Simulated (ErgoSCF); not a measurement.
# B3P86(VWN5)/3-21G run of CH3I (methyl iodide)

Aim: the energy difference between two shapes of CH3I (methyl iodide) at B3P86(VWN5)/3-21G, from 2 runs. 

The results are computed with ErgoSCF 3.8.

2 further runs of the same task are left out: 1 that didn't finish, 1 set aside as unsound or not needed.

### 1 The system as given

CH3I: 5 atoms, total charge 0, spin state singlet. SMILES: `CI`. Geometry: relaxed at GFN2-xTB.

Bond lengths: C1–I2 2.143 Å, C1–H3 1.083 Å, C1–H4 1.083 Å, C1–H5 1.083 Å. Angles: I2–C1–H3 108.2°, I2–C1–H4 108.2°, I2–C1–H5 108.2°, H3–C1–H4 110.7°, H3–C1–H5 110.7°, H4–C1–H5 110.7°.

### 2 The energy at B3P86(VWN5)/3-21G

Input file molecule.xyz:

```xyz
5
CH3I
C     -0.043680    -0.161230     0.151740
I      0.371210     1.369680    -1.289300
H      0.754600    -0.891180     0.109040
H     -0.089540     0.299130     1.130470
H     -0.992590    -0.616390    -0.101950
```

The basis set 3-21G is read from a file made from the Basis Set Exchange's data (not shown).

Command:

```bash
$ ergo -m molecule.xyz -e 'set_nthreads(1)' -e 'XC.type = "Turbo"' -e 'scf.max_number_of_iterations = 150' -e 'basis = "3-21G"' -e 'scf.use_diagonalization = 1' -e 'tmpdir = "."' -e 'charge = 0' -e 'use_6_d_functions = 1' -e 'scf.output_mulliken_pop = 1' -e 'run "B3P86"'
```

The log of the run:

```text
INMA ERGO version 3.8
INMA  type := Turbo
INMA  max_number_of_iterations := 150
INMA  basis := 3-21G
INMA Basis really set to 3-21G
INMA  use_diagonalization := 1
INMA  charge := 0
INMA  use_6_d_functions := 1
INMA  output_mulliken_pop := 1
INMA running B3P86
INDF      This is a DFT calculation of type: B3P86
INDF Weighted mixed functional:
INDF               HF exchange:    0.20000
INDF                       VWN:    1.00000
INDF                      P86c:    0.81000
INDF                     Becke:    0.72000
INDF                    Slater:    0.80000
INMA Running B3P86
INSC SCF_general constructor, number of basis functions: 48
INSC Min internuclear distance:      2.04571 a.u.  =      1.08254 Angstrom
INSC Max internuclear distance:      5.07567 a.u.  =      2.68593 Angstrom
INSC Euclidean norm of overlap matrix =          4.20275365220  (acc 1.49e-08)
INSC Euclidean norm of invCholFactor after truncation =         27.70908843883
INSC Beginning of SCF cycle 1
INDF Grid for charge 6: 34 radial points, 6428 total, r=18.121271
INDF Grid for charge 53: 49 radial points, 18614 total, r=16.267036
INDF Grid for charge 1: 29 radial points, 2902 total, r=12.621360
INDF Generating Turbo grid Radint = 5e-09 AngInt: [ 6 29 ]
INDF Grid pruned from 33748 to 32925 grid points.
INDF Electrons:  62.0000109   2e-07: xc energy -97.228352 (serial)
INSC nuclearEnergy, energy_2el, energy = 119.541576, 1612.767730, -5778.242535
INSC Energy   1 =      -5778.24253507796
INSC maxabs FDS-SDF is      408
INDE E_HOMO =         -1.00992289169
INDE E_LUMO =         -1.00990028352
INSC Beginning of SCF cycle 2
INDF Electrons:  62.0000476   8e-07: xc energy -149.743170 (serial)
INSC nuclearEnergy, energy_2el, energy = 119.541576, 2861.967907, -6905.365902
INSC Energy   2 =      -6905.36590185185
INSC maxabs FDS-SDF is    0.365
INSC using DIIS to get combined Fock matrix, number of iters used for DIIS:  2
INDE E_HOMO =         -0.23852531223
INDE E_LUMO =         -0.23751929226
INSC Beginning of SCF cycle 3
INDF Electrons:  61.9999673  -5e-07: xc energy -140.397931 (serial)
INSC nuclearEnergy, energy_2el, energy = 119.541576, 2263.767260, -6811.146784
INSC Energy   3 =      -6811.14678403106  ( diff     94.219117820784959 )
INSC maxabs FDS-SDF is     2.21
INSC restarting DIIS because energy did not improve.
INSC mixing best Fock matrix so far with next one, stepLength =   0.400000
INDE E_HOMO =         -0.32047462872
INDE E_LUMO =         -0.31791176200
INSC Beginning of SCF cycle 4
INDF Electrons:  62.0000739   1e-06: xc energy -148.961599 (serial)
INSC nuclearEnergy, energy_2el, energy = 119.541576, 2836.563770, -6912.327868
INSC Energy   4 =      -6912.32786792823  ( diff     -6.961966076386489 )
INSC maxabs FDS-SDF is    0.637
INSC mixing best Fock matrix so far with next one, stepLength =   0.400000
INSC increased steplength by factor 1.1, stepLength =   0.440000
INDE E_HOMO =         -0.69762749552
INDE E_LUMO =         -0.53608404053
INSC Beginning of SCF cycle 5
INDF Electrons:  62.0000270   4e-07: xc energy -149.099885 (serial)
INSC nuclearEnergy, energy_2el, energy = 119.541576, 2793.450909, -6927.745490
INSC Energy   5 =      -6927.74548989045  ( diff    -15.417621962217709 )
INSC maxabs FDS-SDF is    0.356
INSC mixing best Fock matrix so far with next one, stepLength =   0.440000
INSC increased steplength by factor 1.1, stepLength =   0.484000
INDE E_HOMO =         -0.37433790764
INDE E_LUMO =         -0.16983168579
INSC Beginning of SCF cycle 6
INDF Electrons:  62.0000244   4e-07: xc energy -148.183860 (serial)
INSC nuclearEnergy, energy_2el, energy = 119.541576, 2757.541194, -6929.796750
INSC Energy   6 =      -6929.79674955256  ( diff     -2.051259662106531 )
INSC maxabs FDS-SDF is    0.154
INSC mixing best Fock matrix so far with next one, stepLength =   0.484000
INSC increased steplength by factor 1.1, stepLength =   0.532400
INDE E_HOMO =         -0.21186857861
INDE E_LUMO =         -0.01271245476
INSC Beginning of SCF cycle 7
INDF Electrons:  62.0000266   4e-07: xc energy -147.536229 (serial)
INSC nuclearEnergy, energy_2el, energy = 119.541576, 2732.967391, -6930.390571
INSC Energy   7 =      -6930.39057094715  ( diff     -0.593821394588304 )
INSC maxabs FDS-SDF is   0.0636
INSC mixing best Fock matrix so far with next one, stepLength =   0.532400
INSC increased steplength by factor 1.1, stepLength =   0.585640
INDE E_HOMO =         -0.20834972576
INDE E_LUMO =          0.00628645530
INSC Beginning of SCF cycle 8
INDF Electrons:  62.0000281   5e-07: xc energy -147.250343 (serial)
INSC nuclearEnergy, energy_2el, energy = 119.541576, 2723.233625, -6930.488449
INSC Energy   8 =      -6930.48844942458  ( diff     -0.097878477433369 )
INSC maxabs FDS-SDF is   0.0323
INSC using DIIS to get combined Fock matrix, number of iters used for DIIS:  1
INDE E_HOMO =         -0.25001192846
INDE E_LUMO =         -0.01859321636
INSC Beginning of SCF cycle 9
INDF Electrons:  62.0000289   5e-07: xc energy -147.089728 (serial)
INSC nuclearEnergy, energy_2el, energy = 119.541576, 2718.404777, -6930.503675
INSC Energy   9 =      -6930.50367468457  ( diff     -0.015225259993713 )
INSC maxabs FDS-SDF is  0.00575
INSC using DIIS to get combined Fock matrix, number of iters used for DIIS:  2
INDE E_HOMO =         -0.26176408599
INDE E_LUMO =         -0.02741033778
INSC Beginning of SCF cycle 10
INDF Electrons:  62.0000286   5e-07: xc energy -147.126027 (serial)
INSC nuclearEnergy, energy_2el, energy = 119.541576, 2720.048327, -6930.504114
INSC Energy  10 =      -6930.50411351779  ( diff     -0.000438833218141 )
INSC maxabs FDS-SDF is  0.00375
INSC using DIIS to get combined Fock matrix, number of iters used for DIIS:  3
INDE E_HOMO =         -0.25680999995
INDE E_LUMO =         -0.02518147411
INSC Beginning of SCF cycle 11
INDF Electrons:  62.0000287   5e-07: xc energy -147.119312 (serial)
INSC nuclearEnergy, energy_2el, energy = 119.541576, 2719.583459, -6930.504258
INSC Energy  11 =      -6930.50425811479  ( diff     -0.000144596997416 )
INSC maxabs FDS-SDF is  0.00183
INSC using DIIS to get combined Fock matrix, number of iters used for DIIS:  4
INDE E_HOMO =         -0.25607014823
INDE E_LUMO =         -0.02411099577
INSC Beginning of SCF cycle 12
INDF Electrons:  62.0000287   5e-07: xc energy -147.117085 (serial)
INSC nuclearEnergy, energy_2el, energy = 119.541576, 2719.523396, -6930.504266
INSC Energy  12 =      -6930.50426589060  ( diff     -0.000007775812264 )
INSC maxabs FDS-SDF is 0.000136
INSC using DIIS to get combined Fock matrix, number of iters used for DIIS:  5
INDE E_HOMO =         -0.25627490180
INDE E_LUMO =         -0.02420408839
INSC Beginning of SCF cycle 13
INDF Electrons:  62.0000287   5e-07: xc energy -147.117392 (serial)
INSC nuclearEnergy, energy_2el, energy = 119.541576, 2719.542793, -6930.504266
INSC Energy  13 =      -6930.50426614500  ( diff     -0.000000254402039 )
INSC maxabs FDS-SDF is 1.91e-05
INSC using DIIS to get combined Fock matrix, number of iters used for DIIS:  6
INDE E_HOMO =         -0.25626820417
INDE E_LUMO =         -0.02420796462
INSC Beginning of SCF cycle 14
INDF Electrons:  62.0000287   5e-07: xc energy -147.117389 (serial)
INSC nuclearEnergy, energy_2el, energy = 119.541576, 2719.541969, -6930.504266
INSC Energy  14 =      -6930.50426614745  ( diff     -0.000000002446541 )
INSC maxabs FDS-SDF is 1.43e-06
INSC using DIIS to get combined Fock matrix, number of iters used for DIIS:  7
INDE E_HOMO =         -0.25626924500
INDE E_LUMO =         -0.02420829546
INSC Beginning of SCF cycle 15
INDF Electrons:  62.0000287   5e-07: xc energy -147.117391 (serial)
INSC nuclearEnergy, energy_2el, energy = 119.541576, 2719.542092, -6930.504266
INSC Energy  15 =      -6930.50426614750  ( diff     -0.000000000052751 )
INSC maxabs FDS-SDF is 1.47e-07
RESC CONVERGED after  15 iterations.
RESC FINAL ENERGY:      -6930.50426614750
TISC Main SCF loop took      6.95 usr cpu s       0.08 sys cpu s       7.04 wall s
INSC SCF: dipole_moment_x [atomic units] =      -0.13448612
INSC SCF: dipole_moment_y [atomic units] =      -0.49620663
INSC SCF: dipole_moment_z [atomic units] =       0.46711473
INSC Sum of Mulliken charges (electrons):      62.0000000
INSC Mulliken charge of atom 0 =      -0.9395176
INSC Mulliken charge of atom 1 =       0.1318665
INSC Mulliken charge of atom 2 =       0.2692245
INSC Mulliken charge of atom 3 =       0.2692176
INSC Mulliken charge of atom 4 =       0.2692090
INSC Sum of Mulliken atomic charges:      -0.0000000
```

Wall time 7.8 s (1 thread of Arm Neoverse V1, shared host); peak memory 0.26 GiB.

### 3 The distorted shape, same level

Input file input.xyz:

```xyz
5

C     -0.093307    -0.136814     0.174273
I      0.294186     1.465661    -1.282921
H      0.750020    -0.815275     0.169748
H     -0.134032     0.258707     1.065758
H     -0.864408    -0.652155    -0.086971
```

The basis set 3-21G is read from a file made from the Basis Set Exchange's data (not shown).

Command:

```bash
$ ergo -m input.xyz -e 'set_nthreads("env")' -e 'tmpdir = "."' -e 'scf.output_mulliken_pop = 1' -e 'use_6_d_functions = 1' -e 'spin_polarization = 0' -e 'XC.type = "Turbo"' -e 'basis = "3-21G"' -e 'scf.use_diagonalization = 1' -e 'scf.max_number_of_iterations = 150' -e 'run "B3P86"'
```

The log of the run:

```text
INMA ERGO version 3.8
INMA  output_mulliken_pop := 1
INMA  use_6_d_functions := 1
INMA  spin_polarization := 0
INMA  type := Turbo
INMA  basis := 3-21G
INMA Basis really set to 3-21G
INMA  use_diagonalization := 1
INMA  max_number_of_iterations := 150
INMA running B3P86
INDF      This is a DFT calculation of type: B3P86
INDF Weighted mixed functional:
INDF               HF exchange:    0.20000
INDF                       VWN:    1.00000
INDF                      P86c:    0.81000
INDF                     Becke:    0.72000
INDF                    Slater:    0.80000
INMA Running B3P86
INSC SCF_general constructor, number of basis functions: 48
INSC Min internuclear distance:      1.82084 a.u.  =      0.96355 Angstrom
INSC Max internuclear distance:      5.18237 a.u.  =      2.74239 Angstrom
INSC Euclidean norm of overlap matrix =          4.24907767086  (acc 1.49e-08)
INSC Euclidean norm of invCholFactor after truncation =         27.70859507704
INSC Beginning of SCF cycle 1
INDF Grid for charge 6: 34 radial points, 6428 total, r=18.121271
INDF Grid for charge 53: 49 radial points, 18614 total, r=16.267036
INDF Grid for charge 1: 29 radial points, 2902 total, r=12.621360
INDF Generating Turbo grid Radint = 5e-09 AngInt: [ 6 29 ]
INDF Grid pruned from 33748 to 32910 grid points.
INDF Electrons:  61.9999590  -7e-07: xc energy -97.311728 (serial)
INSC nuclearEnergy, energy_2el, energy = 118.045776, 1611.267664, -5777.670872
INSC Energy   1 =      -5777.67087199007
INSC maxabs FDS-SDF is      408
INDE E_HOMO =         -1.02826620798
INDE E_LUMO =         -1.02506646789
INSC Beginning of SCF cycle 2
INDF Electrons:  62.0000175   3e-07: xc energy -149.739521 (serial)
INSC nuclearEnergy, energy_2el, energy = 118.045776, 2861.191717, -6904.716364
INSC Energy   2 =      -6904.71636434402
INSC maxabs FDS-SDF is    0.365
INSC using DIIS to get combined Fock matrix, number of iters used for DIIS:  2
INDE E_HOMO =         -0.30854366763
INDE E_LUMO =         -0.28214160918
INSC Beginning of SCF cycle 3
INDF Electrons:  61.9999102  -1e-06: xc energy -140.539414 (serial)
INSC nuclearEnergy, energy_2el, energy = 118.045776, 2263.465845, -6808.805145
INSC Energy   3 =      -6808.80514456494  ( diff     95.911219779078237 )
INSC maxabs FDS-SDF is     2.21
INSC restarting DIIS because energy did not improve.
INSC mixing best Fock matrix so far with next one, stepLength =   0.400000
INDE E_HOMO =         -0.32370759535
INDE E_LUMO =         -0.32080626672
INSC Beginning of SCF cycle 4
INDF Electrons:  61.9999995  -8e-09: xc energy -148.935383 (serial)
INSC nuclearEnergy, energy_2el, energy = 118.045776, 2834.491863, -6911.475356
INSC Energy   4 =      -6911.47535570570  ( diff     -6.758991361677545 )
INSC maxabs FDS-SDF is    0.518
INSC mixing best Fock matrix so far with next one, stepLength =   0.400000
INSC increased steplength by factor 1.1, stepLength =   0.440000
INDE E_HOMO =         -0.71659431366
INDE E_LUMO =         -0.56931189291
INSC Beginning of SCF cycle 5
INDF Electrons:  62.0000213   3e-07: xc energy -149.167020 (serial)
INSC nuclearEnergy, energy_2el, energy = 118.045776, 2791.365637, -6927.729388
INSC Energy   5 =      -6927.72938804988  ( diff    -16.254032344178995 )
INSC maxabs FDS-SDF is    0.371
INSC mixing best Fock matrix so far with next one, stepLength =   0.440000
INSC increased steplength by factor 1.1, stepLength =   0.484000
INDE E_HOMO =         -0.38063562802
INDE E_LUMO =         -0.19916070289
INSC Beginning of SCF cycle 6
INDF Electrons:  62.0000153   2e-07: xc energy -148.255501 (serial)
INSC nuclearEnergy, energy_2el, energy = 118.045776, 2755.699244, -6929.767791
INSC Energy   6 =      -6929.76779082164  ( diff     -2.038402771763685 )
INSC maxabs FDS-SDF is    0.164
INSC mixing best Fock matrix so far with next one, stepLength =   0.484000
INSC increased steplength by factor 1.1, stepLength =   0.532400
INDE E_HOMO =         -0.21656603543
INDE E_LUMO =         -0.02948683071
INSC Beginning of SCF cycle 7
INDF Electrons:  62.0000117   2e-07: xc energy -147.598252 (serial)
INSC nuclearEnergy, energy_2el, energy = 118.045776, 2731.435705, -6930.365369
INSC Energy   7 =      -6930.36536879578  ( diff     -0.597577974139313 )
INSC maxabs FDS-SDF is    0.065
INSC mixing best Fock matrix so far with next one, stepLength =   0.532400
INSC increased steplength by factor 1.1, stepLength =   0.585640
INDE E_HOMO =         -0.21090083358
INDE E_LUMO =         -0.00547323108
INSC Beginning of SCF cycle 8
INDF Electrons:  62.0000113   2e-07: xc energy -147.307897 (serial)
INSC nuclearEnergy, energy_2el, energy = 118.045776, 2721.649945, -6930.464298
INSC Energy   8 =      -6930.46429789963  ( diff     -0.098929103844057 )
INSC maxabs FDS-SDF is    0.033
INSC using DIIS to get combined Fock matrix, number of iters used for DIIS:  1
INDE E_HOMO =         -0.25008229490
INDE E_LUMO =         -0.02825199247
INSC Beginning of SCF cycle 9
INDF Electrons:  62.0000117   2e-07: xc energy -147.144971 (serial)
INSC nuclearEnergy, energy_2el, energy = 118.045776, 2716.727366, -6930.479443
INSC Energy   9 =      -6930.47944318292  ( diff     -0.015145283292441 )
INSC maxabs FDS-SDF is  0.00595
INSC using DIIS to get combined Fock matrix, number of iters used for DIIS:  2
INDE E_HOMO =         -0.26258583959
INDE E_LUMO =         -0.03854721963
INSC Beginning of SCF cycle 10
INDF Electrons:  62.0000119   2e-07: xc energy -147.183555 (serial)
INSC nuclearEnergy, energy_2el, energy = 118.045776, 2718.428121, -6930.479907
INSC Energy  10 =      -6930.47990700414  ( diff     -0.000463821224002 )
INSC maxabs FDS-SDF is  0.00392
INSC using DIIS to get combined Fock matrix, number of iters used for DIIS:  3
INDE E_HOMO =         -0.25709945179
INDE E_LUMO =         -0.03571593282
INSC Beginning of SCF cycle 11
INDF Electrons:  62.0000117   2e-07: xc energy -147.175525 (serial)
INSC nuclearEnergy, energy_2el, energy = 118.045776, 2717.913216, -6930.480047
INSC Energy  11 =      -6930.48004736205  ( diff     -0.000140357907185 )
INSC maxabs FDS-SDF is  0.00194
INSC using DIIS to get combined Fock matrix, number of iters used for DIIS:  4
INDE E_HOMO =         -0.25667660964
INDE E_LUMO =         -0.03478066142
INSC Beginning of SCF cycle 12
INDF Electrons:  62.0000117   2e-07: xc energy -147.173803 (serial)
INSC nuclearEnergy, energy_2el, energy = 118.045776, 2717.887066, -6930.480056
INSC Energy  12 =      -6930.48005624215  ( diff     -0.000008880102541 )
INSC maxabs FDS-SDF is 0.000145
INSC using DIIS to get combined Fock matrix, number of iters used for DIIS:  5
INDE E_HOMO =         -0.25682456315
INDE E_LUMO =         -0.03484602661
INSC Beginning of SCF cycle 13
INDF Electrons:  62.0000117   2e-07: xc energy -147.174022 (serial)
INSC nuclearEnergy, energy_2el, energy = 118.045776, 2717.901054, -6930.480056
INSC Energy  13 =      -6930.48005639854  ( diff     -0.000000156390342 )
INSC maxabs FDS-SDF is  1.7e-05
INSC using DIIS to get combined Fock matrix, number of iters used for DIIS:  6
INDE E_HOMO =         -0.25681775414
INDE E_LUMO =         -0.03484938477
INSC Beginning of SCF cycle 14
INDF Electrons:  62.0000117   2e-07: xc energy -147.174018 (serial)
INSC nuclearEnergy, energy_2el, energy = 118.045776, 2717.900196, -6930.480056
INSC Energy  14 =      -6930.48005640070  ( diff     -0.000000002159140 )
INSC maxabs FDS-SDF is 1.27e-06
INSC using DIIS to get combined Fock matrix, number of iters used for DIIS:  7
INDE E_HOMO =         -0.25681857301
INDE E_LUMO =         -0.03484958841
INSC Beginning of SCF cycle 15
INDF Electrons:  62.0000117   2e-07: xc energy -147.174020 (serial)
INSC nuclearEnergy, energy_2el, energy = 118.045776, 2717.900305, -6930.480056
INSC Energy  15 =      -6930.48005640075  ( diff     -0.000000000046384 )
INSC maxabs FDS-SDF is 1.86e-07
RESC CONVERGED after  15 iterations.
RESC FINAL ENERGY:      -6930.48005640075
TISC Main SCF loop took      6.94 usr cpu s       0.05 sys cpu s       6.99 wall s
INSC SCF: dipole_moment_x [atomic units] =      -0.10072737
INSC SCF: dipole_moment_y [atomic units] =      -0.53508708
INSC SCF: dipole_moment_z [atomic units] =       0.47652153
INSC Sum of Mulliken charges (electrons):      62.0000000
INSC Mulliken charge of atom 0 =      -0.9428150
INSC Mulliken charge of atom 1 =       0.0982792
INSC Mulliken charge of atom 2 =       0.2593605
INSC Mulliken charge of atom 3 =       0.2917180
INSC Mulliken charge of atom 4 =       0.2934573
INSC Sum of Mulliken atomic charges:       0.0000000
```

Run time: 7.8 s. Hardware: 1 thread of Arm Neoverse V1, shared host; peak memory 0.26 GiB.

### 4 Outcome

Level: B3P86(VWN5)/3-21G.

```
                              quantity           value
             first shape: total energy  -6930.50427 Eh
            first shape: dipole moment          1.77 D
         distorted shape: total energy  -6930.48006 Eh
        distorted shape: dipole moment          1.84 D
energy change with the atoms displaced        0.659 eV
```

With the atoms displaced the energy rises by 0.66 eV (63.6 kJ/mol). The first shape isn't relaxed at this level, so the change isn't measured from a minimum. Relativity is left out (first shape) although the molecule holds a heavy atom. Relativity is left out (distorted shape) although the molecule holds a heavy atom.
